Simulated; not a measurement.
# In: one candidate structure, part 2 of 2

Where does In go from the start given, O type (C2/m, No. 12)?

DFT PBE, scalar-relativistic, plane waves, PAW. Earlier steps stand in the parts before.

## (4) Full relaxation

File input.yaml:

```yaml
crystal:
  lattice:
    - [-1.5881654219, 1.5881654219, 2.7259425966]
    - [1.5881654219, -1.5881654219, 2.7259425966]
    - [1.5881654219, 1.5881654219, -2.7259425966]
  atoms:
    - { symbol: In, position: [0.5, 0.5, 0.0] }
basis:
  ecutwfc: 420
kpoints:
  mp_grid: { grid: [24, 24, 24] }
hamiltonian:
  xc: pbe
scf:
  occupations: { method: gaussian, width: 0.1 }
output:
  forces: true
  stress: true
  eigenvalues: true
relax:
  adjacent_minimum: "off"
  f_tol: 0.01
  max_steps: 80
  cell: { stress_tol: 0.05 }
```

The log of the run:

```text
Warning: RAYON_NUM_THREADS=4 ignored (pool sized by the plan → 4); use --threads N
Engine: dft, x86_64-unknown-linux-gnu
Pseudopotentials: kind: paw
Pseudopotential: In, paw, valence charge 13, recommended cutoff 420 eV (normal), In.paw
Functional definition: PBE
  parameter kappa = 0.804
  parameter beta = 0.06672455060314922
  exchange = pbe_x(kappa = kappa, mu = beta*pi^2/3)
  correlation = pbe_c(beta = beta)
Crystal: 1 atoms, lattice volume = 27.502 Å³
Basis set: ecut = 420 eV, 541 PW (Γ), exchange–correlation on 48×48×48 points (8 copies of the dense FFT grid, shifted against one another)
Bands: 11, of which v1, the nominal top of the filled ones, is band 7 counted from 1 (6 counted from 0)
Symmetry: 16 space group operations
Space group: I4/mmm (ITA 139), of the structure as read, at distance tolerance 3.0e-5 Å
k-points: 1063 of 13824
Non-local potential: In, projectors of the file, l = 0: 2, l = 1: 2, l = 2: 2, l = 3: 2
PAW form: soft (Blöchl's): semilocal exchange-correlation on the pseudo side does not see the compensation charge
PAW one-centre angular grid: In, 590 points (default); XC on 64 Gauss nodes
Initial density: superposition of atomic densities (neutral atoms: chi_scale 0, normalization atom), corrected by the library's trained network
Initial wavefunctions: pseudopotential atomic-orbital guess
Functional: x = pbe(κ = 0.804, μ = 0.2195149727645171), c = pbe(β = 0.06672455060314922)
SCF iter   1: F=—  HF=-5597.837103 eV  |F-HF|=—  |Δ(HF+E_count)|=         —  Δρ=9.09e-4  dr2=1.40e-4  ethr=1.77e-3  ⟨swp⟩=5.0  Hψ=68597  notcnv=0
preconditioner: auto → Kerker (q_TF=auto, 2.408 Å⁻¹)  [metal: Δε(μ)=0.007 eV  Ē_g=19.496 eV  σ=0.100 eV  W_gap=0.04  n_scr=10 (ndim 8)  ℏωp=25.5 eV  f_vac=0.000  D(μ)=0.53/eV (n_scr^D=0)]
SCF iter   2: F=—  HF=-5597.836701 eV  |F-HF|=—  |Δ(HF+E_count)|=   4.01e-4  Δρ=4.72e-4  dr2=6.40e-5  ethr=1.08e-6  ⟨swp⟩=2.0  Hψ=25971  notcnv=0
SCF iter   3: F=—  HF=-5597.836733 eV  |F-HF|=—  |Δ(HF+E_count)|=   3.16e-5  Δρ=3.33e-4  dr2=1.75e-5  ethr=4.92e-7  ⟨swp⟩=2.0  Hψ=18129  notcnv=0
SCF iter   4: F=—  HF=-5597.836729 eV  |F-HF|=—  |Δ(HF+E_count)|=   3.61e-6  Δρ=1.40e-4  dr2=3.50e-6  ethr=1.34e-7  ⟨swp⟩=2.0  Hψ=17607  notcnv=0
SCF iter   5: F=—  HF=-5597.836729 eV  |F-HF|=—  |Δ(HF+E_count)|=   3.96e-7  Δρ=1.12e-4  dr2=1.99e-6  ethr=2.69e-8  ⟨swp⟩=2.0  Hψ=18127  notcnv=0
SCF iter   6: F=—  HF=-5597.836728 eV  |F-HF|=—  |Δ(HF+E_count)|=   9.71e-7  Δρ=5.43e-5  dr2=4.55e-7  ethr=1.53e-8  ⟨swp⟩=2.0  Hψ=17042  notcnv=0
SCF iter   7: F=-5597.836728 eV  HF=-5597.836728 eV  |F-HF|=3.06e-8  |Δ(HF+E_count)|=   2.82e-7  Δρ=1.25e-5  dr2=2.35e-8  ethr=7.69e-10  ⟨swp⟩=4.6  Hψ=47076  notcnv=0
SCF 1 converged in 7 iterations: F = -5597.836728 eV  dr2 = 2.35e-8
relax step   1: F+E_penalty+E_count = -5597.83672773 eV  Δ(F+E_penalty+E_count) = +0.000e0 eV  max|allowed force component| = 0.000e0 eV/Å  Δτ_max = 0.0000 Å  P = +0.164 GPa  Ω = 27.502 Å³  (7 SCF iters, dr2 threshold 1.00e-7 eV, accepted)
Crystal: 1 atoms, lattice volume = 27.609 Å³
Initial density: handed on by an earlier stage of this run
Initial wavefunctions: those handed on with the density
iter 1 solved again at ethr=5.05e-7 eV; its pass at ethr=3.10e-3 eV (dr2=6.56e-5 eV) is discarded
SCF iter   1: F=—  HF=-5597.839699 eV  |F-HF|=—  |Δ(HF+E_count)|=         —  Δρ=4.02e-4  dr2=5.50e-5  ethr=5.05e-7  ⟨swp⟩=2.5  Hψ=105016  notcnv=0
preconditioner: auto → Kerker (q_TF=auto, 2.406 Å⁻¹)  [metal: Δε(μ)=0.006 eV  Ē_g=19.472 eV  σ=0.100 eV  W_gap=0.03  n_scr=10 (ndim 8)  ℏωp=25.5 eV  f_vac=0.000  D(μ)=0.52/eV (n_scr^D=0)]
SCF iter   2: F=—  HF=-5597.839696 eV  |F-HF|=—  |Δ(HF+E_count)|=   2.53e-6  Δρ=2.77e-4  dr2=2.70e-5  ethr=4.23e-7  ⟨swp⟩=1.0  Hψ=11693  notcnv=0
SCF iter   3: F=—  HF=-5597.839694 eV  |F-HF|=—  |Δ(HF+E_count)|=   1.92e-6  Δρ=4.23e-5  dr2=6.95e-7  ethr=2.08e-7  ⟨swp⟩=1.1  Hψ=11981  notcnv=0
SCF iter   4: F=-5597.839694 eV  HF=-5597.839694 eV  |F-HF|=2.28e-8  |Δ(HF+E_count)|=   5.57e-8  Δρ=1.55e-5  dr2=5.08e-8  ethr=7.69e-10  ⟨swp⟩=5.8  Hψ=58047  notcnv=0
SCF 2 converged in 4 iterations: F = -5597.839694 eV  dr2 = 5.08e-8
relax step   2: F+E_penalty+E_count = -5597.83969415 eV  Δ(F+E_penalty+E_count) = -2.966e-3 eV  max|allowed force component| = 0.000e0 eV/Å  Δτ_max = 0.0000 Å  P = -0.039 GPa  Ω = 27.609 Å³  energy of the carried Pulay correction = -2.869e-5 eV  (4 SCF iters, dr2 threshold 1.00e-7 eV, accepted)
Crystal: 1 atoms, lattice volume = 27.167 Å³
Basis set: ecut = 420 eV, 549 PW (Γ), exchange–correlation on 48×48×48 points (8 copies of the dense FFT grid, shifted against one another)
iter 1 solved again at ethr=2.84e-6 eV; its pass at ethr=3.10e-3 eV (dr2=3.70e-4 eV) is discarded
SCF iter   1: F=—  HF=-5597.845822 eV  |F-HF|=—  |Δ(HF+E_count)|=         —  Δρ=1.17e-3  dr2=4.00e-4  ethr=2.84e-6  ⟨swp⟩=2.0  Hψ=108403  notcnv=0
preconditioner: auto → none  [metal: Δε(μ)=0.006 eV  Ē_g=19.523 eV  σ=0.100 eV  W_gap=0.03  n_scr=8 (ndim 8)  ℏωp=25.7 eV  f_vac=0.000  D(μ)=0.42/eV (n_scr^D=0)]
SCF iter   2: F=—  HF=-5597.845836 eV  |F-HF|=—  |Δ(HF+E_count)|=   1.47e-5  Δρ=5.71e-4  dr2=8.80e-5  ethr=2.84e-6  ⟨swp⟩=1.0  Hψ=11693  notcnv=0
SCF iter   3: F=—  HF=-5597.845852 eV  |F-HF|=—  |Δ(HF+E_count)|=   1.55e-5  Δρ=3.37e-5  dr2=1.73e-7  ethr=6.77e-7  ⟨swp⟩=1.1  Hψ=11857  notcnv=0
SCF iter   4: F=-5597.845852 eV  HF=-5597.845852 eV  |F-HF|=7.90e-9  |Δ(HF+E_count)|=   9.61e-9  Δρ=6.45e-6  dr2=7.74e-9  ethr=7.69e-10  ⟨swp⟩=5.4  Hψ=57550  notcnv=0
SCF 3 converged in 4 iterations: F = -5597.845852 eV  dr2 = 7.74e-9
relax step   3: F+E_penalty+E_count = -5597.84585193 eV  Δ(F+E_penalty+E_count) = -6.158e-3 eV  max|allowed force component| = 0.000e0 eV/Å  Δτ_max = 0.0000 Å  P = +0.451 GPa  Ω = 27.167 Å³  energy of the carried Pulay correction = +7.748e-5 eV  (4 SCF iters, dr2 threshold 1.00e-7 eV, accepted)
Crystal: 1 atoms, lattice volume = 27.466 Å³
iter 1 solved again at ethr=6.36e-7 eV; its pass at ethr=3.10e-3 eV (dr2=8.26e-5 eV) is discarded
SCF iter   1: F=—  HF=-5597.847101 eV  |F-HF|=—  |Δ(HF+E_count)|=         —  Δρ=5.78e-4  dr2=9.57e-5  ethr=6.36e-7  ⟨swp⟩=2.5  Hψ=111125  notcnv=0
preconditioner: auto → none  [metal: Δε(μ)=0.007 eV  Ē_g=19.460 eV  σ=0.100 eV  W_gap=0.04  n_scr=8 (ndim 8)  ℏωp=25.5 eV  f_vac=0.000  D(μ)=0.37/eV (n_scr^D=0)]
SCF iter   2: F=—  HF=-5597.847100 eV  |F-HF|=—  |Δ(HF+E_count)|=   8.83e-7  Δρ=2.92e-4  dr2=1.92e-5  ethr=6.36e-7  ⟨swp⟩=2.0  Hψ=17955  notcnv=0
SCF iter   3: F=—  HF=-5597.847104 eV  |F-HF|=—  |Δ(HF+E_count)|=   4.47e-6  Δρ=6.49e-5  dr2=1.00e-6  ethr=1.47e-7  ⟨swp⟩=2.0  Hψ=17627  notcnv=0
SCF iter   4: F=-5597.847104 eV  HF=-5597.847104 eV  |F-HF|=6.81e-9  |Δ(HF+E_count)|=   1.57e-7  Δρ=1.01e-5  dr2=1.55e-8  ethr=7.69e-10  ⟨swp⟩=4.3  Hψ=62815  notcnv=0
SCF 4 converged in 4 iterations: F = -5597.847104 eV  dr2 = 1.55e-8
relax step   4: F+E_penalty+E_count = -5597.84710425 eV  Δ(F+E_penalty+E_count) = -1.252e-3 eV  max|allowed force component| = 0.000e0 eV/Å  Δτ_max = 0.0000 Å  P = +0.013 GPa  Ω = 27.466 Å³  energy of the carried Pulay correction = -1.987e-6 eV  (4 SCF iters, dr2 threshold 1.00e-7 eV, accepted)
Initial wavefunctions: pseudopotential atomic-orbital guess (no wavefunctions were taken with the density)
iter 1 solved again at ethr=6.34e-8 eV; its pass at ethr=3.10e-3 eV (dr2=8.24e-6 eV) is discarded
SCF iter   1: F=—  HF=-5597.847123 eV  |F-HF|=—  |Δ(HF+E_count)|=         —  Δρ=1.09e-4  dr2=5.51e-7  ethr=6.34e-8  ⟨swp⟩=3.4  Hψ=103756  notcnv=0
preconditioner: auto → none  [metal: Δε(μ)=0.007 eV  Ē_g=19.454 eV  σ=0.100 eV  W_gap=0.04  n_scr=8 (ndim 8)  ℏωp=25.5 eV  f_vac=0.000  D(μ)=0.37/eV (n_scr^D=0)]
SCF iter   2: F=—  HF=-5597.847123 eV  |F-HF|=—  |Δ(HF+E_count)|=   4.07e-7  Δρ=5.31e-5  dr2=1.20e-7  ethr=4.24e-9  ⟨swp⟩=2.1  Hψ=17553  notcnv=0
SCF iter   3: F=—  HF=-5597.847123 eV  |F-HF|=—  |Δ(HF+E_count)|=   3.25e-7  Δρ=4.46e-6  dr2=2.63e-9  ethr=9.24e-10  ⟨swp⟩=2.1  Hψ=17358  notcnv=0
SCF iter   4: F=—  HF=-5597.847123 eV  |F-HF|=—  |Δ(HF+E_count)|=  8.41e-10  Δρ=1.22e-6  dr2=8.43e-11  ethr=2.03e-11  ⟨swp⟩=2.0  Hψ=18464  notcnv=0
SCF iter   5: F=-5597.847123 eV  HF=-5597.847123 eV  |F-HF|=5.46e-12  |Δ(HF+E_count)|=  3.71e-10  Δρ=1.46e-7  dr2=1.55e-12  ethr=1.00e-12  ⟨swp⟩=6.1  Hψ=47772  notcnv=0
SCF 5 converged in 5 iterations: F = -5597.847123 eV  dr2 = 1.55e-12
relax step   5: F+E_penalty+E_count = -5597.84712324 eV  Δ(F+E_penalty+E_count) = -1.899e-5 eV  max|allowed force component| = 0.000e0 eV/Å  Δτ_max = 0.0000 Å  P = -0.001 GPa  Ω = 27.466 Å³  stress off target by 1.00e-2 GPa  SCF on the basis re-selected at this cell (its energy is not comparable with the rows above)  (5 SCF iters)
basis re-selected at this cell: Δ(F+E_penalty+E_count) = -1.899e-5 eV, ΔP = -0.014 GPa vs the last step (what re-selecting the basis moved, of the pressure what is left beyond the Pulay correction that the steps carried, after the strain that the cell walked since its last selection, with what the two solves' SCF thresholds leave and, on support functions, any second-order correction that the steps lacked; it is no measure of the basis error at this ecutwfc). This SCF's stress stands 1.00e-2 GPa from its target on what of the cell is left free (relax.cell.stress_tol is 5.00e-2 GPa) and its largest allowed force component is 0.00e0 eV/Å (relax.f_tol is 1.00e-2 eV/Å): within both
SCF converged after 5 iterations
Free energy (F): -5597.847123 eV
Harris-Foulkes:  -5597.847123 eV  (|F-HF|=5.46e-12)
Internal energy: -5597.845279 eV  (E = F + TS)
E sigma→0 (E₀):  -5597.846201 eV
Entropy (-TS):   -0.001844 eV (-1.844 meV/atom)
Fermi energy:    9.590112 eV
--- Per-component energies (eV) ---
  E_band       = -31.433646
  E_kinetic    = 240.851144
  E_local      = -1104.666589  (includes V_loc(G=0)·N_el)
  E_nonlocal   = 366.033339
  E_hartree    = 432.411215
  E_xc         = -215.809724
  E_vxc        = -99.708301  (∫ρ·V_xc dr)
  E_paw        = -4152.018683  (= ΣΔE_a)
  E_vpaw       = -298.765686  (= ΣTr[D̂ρ^β])
  E_aug_tail   = 0.000026  (compensation charges beyond the density's cutoff)
  E_ewald      = -1164.646007
  E_smearing   = -0.001844  (= −TS)
  E_closure    = 0.000000  (closes the sum)
  Σ components = -5597.847123   (vs F -5597.847123, Δ=0.00e0)
--- Forces (eV/Å), atoms counted from 1 ---
  atom   1  In     0.00000000    -0.00000000     0.00000000
  max |Σ_I F_I| component: 5.05e-29 eV/Å
--- Stress (GPa, compression-positive) ---
       -0.005851       0.000000      -0.000000
        0.000000      -0.005851      -0.000000
        0.000000       0.000000       0.010030
  P = ⅓ Tr σ = -0.0006 GPa (-0.006 kbar)
--- Band table (eV; the first three rows and the last of 1063) ---
  k-point 0: bands = ["-5.0652", "-4.9681", "-4.9681", "-4.9012", "-4.8063", "0.3751", "19.6982", "19.6982", "19.8502", "21.0577", "23.1138"]
  k-point 1: bands = ["-5.0584", "-4.9716", "-4.9641", "-4.8993", "-4.8091", "0.4262", "19.3384", "19.4898", "19.5039", "20.7568", "23.5310"]
  k-point 2: bands = ["-5.0386", "-4.9820", "-4.9525", "-4.8945", "-4.8170", "0.5801", "18.5563", "18.7486", "18.9675", "20.1603", "24.4843"]
  k-point 1062: bands = ["-5.2148", "-5.1025", "-4.7170", "-4.6900", "-4.6900", "6.5837", "7.0820", "14.2166", "14.2166", "17.5238", "17.5882"]
--- Relaxed structure (4 steps of the walk, 4 accepted, 1 SCFs on fresh bases) ---
  F+E_penalty+E_count = -5597.84712324 eV   max|allowed force component| = 0.000e0 eV/Å   (the final SCF, on the basis selected at the relaxed cell)
  cell:  # Å, volume = 27.4656 Å³
    - [-1.6510033338921053, 1.6510033338921053, 2.5190255607552476]
    - [1.6510033338921053, -1.6510033338921053, 2.5190255607552476]
    - [1.6510033338921053, 1.6510033338921053, -2.5190255607552476]
  atoms:
    - { symbol: In, position: [0.49999999999999994, 0.49999999999999994, 5.925737081244562e-35] }
```

It took 27 s on 4 threads of an x86-64 CPU, shared host; peak memory 0.73 GiB.

Step by step:

| step | E - E(step 1) (eV/cell) | largest force component (eV/Å) | pressure (GPa) | volume (Å³) |
| --- | --- | --- | --- | --- |
| 1 | 0.0000 | 0.0000 | 0.16 | 27.50 |
| 2 | -0.0030 | 0.0000 | -0.04 | 27.61 |
| 3 | -0.0091 | 0.0000 | 0.45 | 27.17 |
| 4 | -0.0104 | 0.0000 | 0.01 | 27.47 |
| 5 | -0.0104 | 0.0000 | 0.00 | 27.47 |

Step 1 is the start. Step 5 repeats the geometry before it on a plane-wave basis chosen anew for that cell, so its energy need not be comparable with the rows above.

Lengths and angles in the start's conventional setting:

|  | before | after | change |
| --- | --- | --- | --- |
| a (Å) | 3.176 | 3.302 | +4.0 % |
| b (Å) | 3.176 | 3.302 | +4.0 % |
| c (Å) | 5.452 | 5.038 | -7.6 % |
| volume (Å³/atom) | 27.50 | 27.47 | -0.1 % |
| shortest distance (Å) | 3.176 | 3.302 | +4.0 % |
| space group (0.01 Å) | I4/mmm | I4/mmm | same |

Forces and stress were held to the start's 16 operations: a distortion of lower symmetry was not tested.

## (5) Results

What follows sums up all 2 parts. Changes of volume or cell count from the first structure of part 1.

| quantity | value |
| --- | --- |
| cell (conventional) | a = 3.302 Å, b = 3.302 Å, c = 5.038 Å, α = 90.00°, β = 90.00°, γ = 90.00° |
| space group | I4/mmm (No. 139) |
| volume | 27.47 Å³/atom |
| gap on the mesh | none (metal) |

The structure ended in another space group than at the start: C2/m to I4/mmm. Where forces pass 15 eV/Å atoms stand far too close, the PAW spheres overlap strongly and those numbers are rough.
